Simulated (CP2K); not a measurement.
# CH2IN (SMILES [H]/N=C/I): a first try and a second

Aim: energy and forces of CH2IN at PM6.

The results are computed with CP2K 2026.2.

3 further runs of the same task are left out: 2 that didn't finish, 1 set aside as unsound or not needed.

### Step 1. The molecule

The species is CH2IN (5 atoms), meant as a singlet with charge 0. SMILES: `[H]/N=C/I`. The shape is that of a PBE0-D4/def2-TZVP optimisation.

Bond lengths: N1–C2 1.246 Å, C2–I3 2.104 Å, N1–H4 1.021 Å, C2–H5 1.091 Å. Angles: N1–C2–I3 121.0°, N1–C2–H5 128.1°, I3–C2–H5 111.0°, C2–N1–H4 111.3°.

### Step 2. The input as first written

molecule.pdb

```
HETATM    1 N    MOL A   1      -0.914  -0.415   0.181  1.00  0.00           N
HETATM    2 C    MOL A   1       0.210   0.071  -0.048  1.00  0.00           C
HETATM    3 I    MOL A   1       1.876  -0.452   1.126  1.00  0.00           I
HETATM    4 H    MOL A   1      -1.612  -0.061  -0.475  1.00  0.00           H
HETATM    5 H    MOL A   1       0.489   0.783  -0.826  1.00  0.00           H
END
```

molecule.inp

```
&GLOBAL
    PROJECT molecule
    RUN_TYPE ENERGY_FORCE
    PRINT_LEVEL MEDIUM
&END GLOBAL

&FORCE_EVAL
    METHOD QS
    &DFT
        &QS
            METHOD PM6
            EPS_DEFAULT 1.0E-10
            &SE
                &COULOMB
                    CUTOFF [angstrom] 50
                    RC_RANGE [angstrom] 0
                &END COULOMB
                &EXCHANGE
                    CUTOFF [angstrom] 50
                    RC_RANGE [angstrom] 0
                &END EXCHANGE
            &END SE
        &END QS
        &POISSON
            PERIODIC NONE
            POISSON_SOLVER ANALYTIC
        &END POISSON
        &SCF
            SCF_GUESS ATOMIC
            EPS_SCF 1.0E-06
            MAX_SCF 2
            &DIAGONALIZATION
                ALGORITHM STANDARD
            &END DIAGONALIZATION
            &MIXING
                METHOD DIRECT_P_MIXING
                ALPHA 0.4
            &END MIXING
        &END SCF
        &PRINT
            &MOMENTS
                PERIODIC F
                REFERENCE COM
                MAX_MOMENT 1
            &END MOMENTS
            &MO ON
                ENERGIES T
                OCCUPATION_NUMBERS T
                NDIGITS 6
                &EACH
                    QS_SCF 0
                &END EACH
                ADD_LAST NUMERIC
            &END MO
            &HIRSHFELD OFF
            &END HIRSHFELD
        &END PRINT
    &END DFT
    &SUBSYS
        &CELL
            ABC 11.5 9.2 10
            PERIODIC NONE
        &END CELL
        &TOPOLOGY
            COORD_FILE_NAME molecule.pdb
            COORD_FILE_FORMAT PDB
            CONN_FILE_FORMAT OFF
            &CENTER_COORDINATES
            &END CENTER_COORDINATES
        &END TOPOLOGY
    &END SUBSYS
    &PRINT
        &FORCES ON
        &END FORCES
    &END PRINT
&END FORCE_EVAL
```

The run is started by

```
$ OMP_NUM_THREADS=1 cp2k.psmp -i molecule.inp > molecule.out 2>&1
```

Log:

```text
CP2K| version string:                                       CP2K version 2026.2
 CP2K| Input file name                                              molecule.inp

[... 162 lines left out ...]
  Step     Update method      Time    Convergence         Total energy    Change
[... 11 lines left out ...]
  Total energy [eV]:                                         -515.80345655171880
[... 2 lines left out ...]
  Heat of formation [kcal/mol]:                              1450.69508833145142
[... 5 lines left out ...]
 *  \___/     SCF run NOT converged. To continue the calculation regardless,   *
 *    |             please set the keyword IGNORE_CONVERGENCE_FAILURE.         *
[... 5 lines left out ...]
 ===== Routine Calling Stack =====

            4 scf_env_do_scf
            3 qs_energies
            2 qs_forces
            1 CP2K

Program received signal SIGABRT: Process abort signal.

Backtrace for this error:
#0  0x4dc7cce5f957 in ???
#1  0x4dc7ed714cac in __pthread_kill_implementation
#2  0x4dc7ed6bbfb7 in raise
#3  0x4dc7ed6a5d37 in abort
#4  0x4dc7cd532d83 in ???
#5  0x4dc7cd534297 in ???
#6  0x4dc7ce4099ab in ???
#7  0x4dc7ce413c7b in ???
#8  0x4dc7ce28555b in ???
#9  0x4dc7cd114d13 in ???
#10  0x4dc7ccf0a0cf in ???
#11  0x4dc7cd7e745f in ???
#12  0x4dc7cd7e9d0b in ???
#13  0x4dc7ccf00db3 in ???
#14  0x4dc7ccefef13 in ???
#15  0x4dc7ed6a6573 in __libc_start_call_main
#16  0x4dc7ed6a6657 in __libc_start_main_impl
#17  0x4dc7cceff06f in ???
#18  0xffffffffffffffff in ???
```

It took 0.24 s on 1 thread of Arm Neoverse V1, shared host.

### Step 3. Reading the log

No converged result was reached.

The telling line is `\___/     SCF run NOT converged. To continue the calculation regardless,`. The fault: few scf steps. Among its listed settings the sound run differs in this, and the input shows the rest: iteration cap 94 in place of 2.

### Step 4. The mended input

molecule.pdb is that of step 2.

molecule.inp

```
&GLOBAL
  PROJECT molecule
  RUN_TYPE ENERGY_FORCE
  PRINT_LEVEL MEDIUM
&END GLOBAL

&FORCE_EVAL
  METHOD QUICKSTEP
  &DFT
    CHARGE 0
    MULTIPLICITY 1
    &QS
      METHOD PM6
      EPS_DEFAULT 1.0E-10
      &SE
        &COULOMB
          CUTOFF [angstrom] 50
          RC_RANGE [angstrom] 0
        &END COULOMB
        &EXCHANGE
          CUTOFF [angstrom] 50
          RC_RANGE [angstrom] 0
        &END EXCHANGE
      &END SE
    &END QS
    &POISSON
      PERIODIC NONE
      POISSON_SOLVER ANALYTIC
    &END POISSON
    &SCF
      SCF_GUESS ATOMIC
      EPS_SCF 1.0E-06
      MAX_SCF 94
      &DIAGONALIZATION
        ALGORITHM STANDARD
      &END DIAGONALIZATION
      &MIXING
        METHOD DIRECT_P_MIXING
        ALPHA 1
      &END MIXING
    &END SCF
    &PRINT
      &MOMENTS
        PERIODIC F
        REFERENCE COM
        MAX_MOMENT 1
      &END MOMENTS
      &MO ON
        ENERGIES T
        OCCUPATION_NUMBERS T
        NDIGITS 6
        &EACH
          QS_SCF 0
        &END EACH
        ADD_LAST NUMERIC
      &END MO
      &HIRSHFELD OFF
      &END HIRSHFELD
    &END PRINT
  &END DFT
  &SUBSYS
    &CELL
      ABC [angstrom] 11.5 9.2 10
      PERIODIC NONE
    &END CELL
    &TOPOLOGY
      COORD_FILE_NAME molecule.pdb
      COORD_FILE_FORMAT PDB
      CONN_FILE_FORMAT OFF
      &CENTER_COORDINATES
      &END CENTER_COORDINATES
    &END TOPOLOGY
  &END SUBSYS
  &PRINT
    &FORCES ON
    &END FORCES
  &END PRINT
&END FORCE_EVAL
```

The run is started by

```
$ OMP_NUM_THREADS=1 cp2k.psmp -i molecule.inp > molecule.out 2>&1
```

Log:

```text
CP2K| version string:                                       CP2K version 2026.2
[...]
 GLOBAL| Method name                                                        CP2K
[...]
 GLOBAL| Run type                                                   ENERGY_FORCE
[...]
                             - Atoms:                                          5
[...]
                             - Spherical basis functions:                     19
[...]
 Number of electrons:                                                         18
[...]
     1 P_Mix/Diag. 0.10E+01    0.0     0.65234235       -17.8513672168 -1.79E+01
[...]
    14 DIIS/Diag.  0.73E-07    0.0     0.00000038       -21.1884138014 -2.49E-12
  *** SCF run converged in    14 steps ***
  Core-core repulsion energy [eV]:                            710.81641259213836
  Core Hamiltonian energy [eV]:                              -931.00440821141899
  Two-electron integral energy [eV]:                         -712.75613128389102
  Electronic energy [eV]:                                   -1287.38247385336444
  Total energy [eV]:                                         -576.56606126122620
  Atomic reference energy [eV]:                               578.71154459750437
  Heat of formation [kcal/mol]:                                49.47602501876065
[...]
 SE_DIPOLE| Moment [Debye]          0.13811313      -1.65731970       2.06343120
 SE_DIPOLE| Derivative [a.u.]       0.00000000       0.00000000       0.00000000
 ENERGY| Total FORCE_EVAL ( QS ) energy [hartree]            -21.188413801391849
 FORCES| Atomic forces [hartree/bohr]
 FORCES|   Atom     x               y               z               |f|
 FORCES|      1 -3.72960664E-02 -8.73404513E-03 -1.31990044E-03   3.83278261E-02
 FORCES|      2  3.91297517E-02  1.48887581E-02 -5.61934731E-03   4.22420365E-02
 FORCES|      3  9.92552839E-03 -1.78029642E-03  5.38009434E-03   1.14293912E-02
 FORCES|      4 -1.94406222E-02 -7.30107478E-03  2.59165204E-03   2.09274973E-02
 FORCES|      5  7.68140852E-03  2.92665827E-03 -1.03249862E-03   8.28464959E-03
 FORCES| Sum     8.32667268E-17  1.11022302E-16 -1.94289029E-16
 FORCES| Total atomic force                                       2.38762489E-16
[...]
```

Wall time 0.28 s (1 thread of Arm Neoverse V1, shared host).

### Step 5. What came out

At PM6:

| quantity | value |
| --- | --- |
| total energy | -21.18841 Eh |
| dipole moment | 2.65 D |
| HOMO energy | -10.13 eV |
| heat of formation at this unrelaxed shape | 49.5 kcal/mol |
| largest force on an atom | 2.172 eV/Å |

**Reading.** The largest force is 2.17 eV/Å: the shape isn't a stationary point for this species at this level.
